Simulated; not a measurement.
This script for a geometry optimisation of CH3ClFSi, SMILES C[Si](F)Cl with the DFT code, driven from Python holds a mistake.

`ch3clfsi.py`:
```python
"""Minimum-energy structure of CH3ClFSi."""

import logging
import sys

import dft
from ase import Atoms
import numpy as np
import pandas as pd

logging.basicConfig(stream=sys.stdout, format="%(levelname)s %(message)s")
log = logging.getLogger("ch3clfsi")
log.setLevel(logging.INFO)

config = {
    "basis_set": "6-31G*",
    "functional": "pbe",
    "mesh": (2, 2, 2),
}

atoms = Atoms(["C", "Si", "F", "Cl", "H", "H", "H"], positions=[
    (-0.1074, 0.759, -0.0909),
    (-0.2099, -0.9224, 0.5512),
    (1.1646, -1.2295, 1.2496),
    (-0.3803, -2.212, -1.0153),
    (-1.0859, 1.0559, -0.6321),
    (-0.0101, 1.5433, 0.704),
    (0.6903, 0.9376, -0.8123),
])
system = dft.Crystal.molecule_from_ase(atoms)

job = (
    system.calculation()
    .basis(gaussian=config["basis_set"])
    .functional(config["functional"])
    .spin("collinear", total=1)
    .kpoints(*config["mesh"])
)
symbols = [site.symbol for site in system.cartesian_sites]
start = np.array([site.position_ang for site in system.cartesian_sites], dtype=float)
def progress(event):
    if event["event"] == "relax_step":
        row = event["data"]
        log.info(f"step {row['step']:3d}  E = {row['lagrangian_ev']:.6f} eV  largest force component {row['allowed_force_max_ev_ang']:.4f} eV/A")


summary = job.relax(force_tolerance=0.02, max_steps=30).session().plan().execute(on_event=progress).report
end = np.array(summary["positions_ang"])

log.info("reference energy %16.6f eV" % summary["reference_energy_ev"])
log.info("total energy     %16.6f eV" % summary["free_energy_ev"])
print("occupied orbitals outside the frozen core (up, down):", summary["n_occupied"], " frozen:", summary["n_frozen"], " virtual:", summary["n_virtual"])

log.info("final positions (A) and the move of each atom")
for symbol, xyz, old in zip(symbols, end, start):
    log.info(f"{symbol:2s} {xyz[0]:10.5f} {xyz[1]:10.5f} {xyz[2]:10.5f}   {np.linalg.norm(xyz - old):7.4f}")

charges = summary["charge_distribution"]
table = pd.DataFrame({"atom": symbols, "mulliken": charges["mulliken_charges_e"], "lowdin": charges["lowdin_charges_e"]})
print(table.round(3).to_string())
print("dipole (e A):", np.round(charges["dipole_moment_e_ang"], 4) + 0.0)
```

```console
$ python ch3clfsi.py
Traceback (most recent call last):
  File "ch3clfsi.py", line 47, in <module>
    summary = job.relax(force_tolerance=0.02, max_steps=30).session().plan().execute(on_event=progress).report
              ~~~~~~~~~~~~~~~~~~~~~~~~~~~~~~~~~~~~~~~~~~~~~~~~~~~~~^^
  ...
dft.RefusalError: invalid value for `basis.gaussian`: such a run doesn't read kpoints; remove what it names
$ echo $?
1
```
(Library frames cut from the traceback.)

Why does it end like this?

The fault: a molecule in a Gaussian basis takes no k-points. The cap on steps that the faulty run carried goes too. Mended:

`ch3clfsi.py`
```python
"""Minimum-energy structure of CH3ClFSi."""

import logging
import sys

import dft
from ase import Atoms
import numpy as np
import pandas as pd

logging.basicConfig(stream=sys.stdout, format="%(levelname)s %(message)s")
log = logging.getLogger("ch3clfsi")
log.setLevel(logging.INFO)

config = {
    "basis_set": "6-31G*",
    "functional": "pbe",
}

atoms = Atoms(["C", "Si", "F", "Cl", "H", "H", "H"], positions=[
    (-0.1074, 0.759, -0.0909),
    (-0.2099, -0.9224, 0.5512),
    (1.1646, -1.2295, 1.2496),
    (-0.3803, -2.212, -1.0153),
    (-1.0859, 1.0559, -0.6321),
    (-0.0101, 1.5433, 0.704),
    (0.6903, 0.9376, -0.8123),
])
system = dft.Crystal.molecule_from_ase(atoms)

job = (
    system.calculation()
    .basis(gaussian=config["basis_set"])
    .functional(config["functional"])
    .spin("collinear", total=1)
)
symbols = [site.symbol for site in system.cartesian_sites]
start = np.array([site.position_ang for site in system.cartesian_sites], dtype=float)
def progress(event):
    if event["event"] == "relax_step":
        row = event["data"]
        log.info(f"step {row['step']:3d}  E = {row['lagrangian_ev']:.6f} eV  largest force component {row['allowed_force_max_ev_ang']:.4f} eV/A")


summary = job.relax(force_tolerance=0.02).session().plan().execute(on_event=progress).report
end = np.array(summary["positions_ang"])

log.info("reference energy %16.6f eV" % summary["reference_energy_ev"])
log.info("total energy     %16.6f eV" % summary["free_energy_ev"])
print("occupied orbitals outside the frozen core (up, down):", summary["n_occupied"], " frozen:", summary["n_frozen"], " virtual:", summary["n_virtual"])

log.info("final positions (A) and the move of each atom")
for symbol, xyz, old in zip(symbols, end, start):
    log.info(f"{symbol:2s} {xyz[0]:10.5f} {xyz[1]:10.5f} {xyz[2]:10.5f}   {np.linalg.norm(xyz - old):7.4f}")

charges = summary["charge_distribution"]
table = pd.DataFrame({"atom": symbols, "mulliken": charges["mulliken_charges_e"], "lowdin": charges["lowdin_charges_e"]})
print(table.round(3).to_string())
print("dipole (e A):", np.round(charges["dipole_moment_e_ang"], 4) + 0.0)
```

With that change:

Output of `python ch3clfsi.py`:
```text
INFO step   1  E = -24190.451285 eV  largest force component 2.7543 eV/A
INFO step   2  E = -24190.637196 eV  largest force component 1.2528 eV/A
INFO step   3  E = -24190.687943 eV  largest force component 0.2426 eV/A
INFO step   4  E = -24190.692473 eV  largest force component 0.0708 eV/A
INFO step   5  E = -24190.692876 eV  largest force component 0.0158 eV/A
INFO reference energy    -24190.692905 eV
INFO total energy        -24190.692905 eV
occupied orbitals outside the frozen core (up, down): [25, 24]  frozen: 0  virtual: [49, 50]
INFO final positions (A) and the move of each atom
INFO C    -0.14431    0.83147   -0.11259    0.0842
INFO Si   -0.20062   -0.93338    0.56244    0.0182
INFO F     1.21512   -1.26362    1.30126    0.0799
INFO Cl   -0.40963   -2.25273   -1.05054    0.0613
INFO H    -1.08242    1.05824   -0.64429    0.0129
INFO H    -0.01838    1.55236    0.71197    0.0146
INFO H     0.70153    0.93956   -0.81407    0.0115
  atom  mulliken  lowdin
0    C    -0.715  -0.526
1   Si     0.638   0.168
2    F    -0.308  -0.095
3   Cl    -0.244  -0.037
4    H     0.209   0.164
5    H     0.206   0.161
6    H     0.214   0.165
dipole (e A): [-0.1225  0.4795  0.0457]
```

Total energies depend on the basis set; only differences at equal settings carry meaning. The end point is the stationary point reached from this start; no frequency run checks that it is a minimum, and the basis set is modest. The Löwdin charges here are taken after orthogonalising the functions within each atom; they differ from plain Löwdin charges, and their signs can be unphysical. Wall time of the script: 22 s on 1 thread of Arm Neoverse V1, on a shared host, peak memory 0.28 GiB.
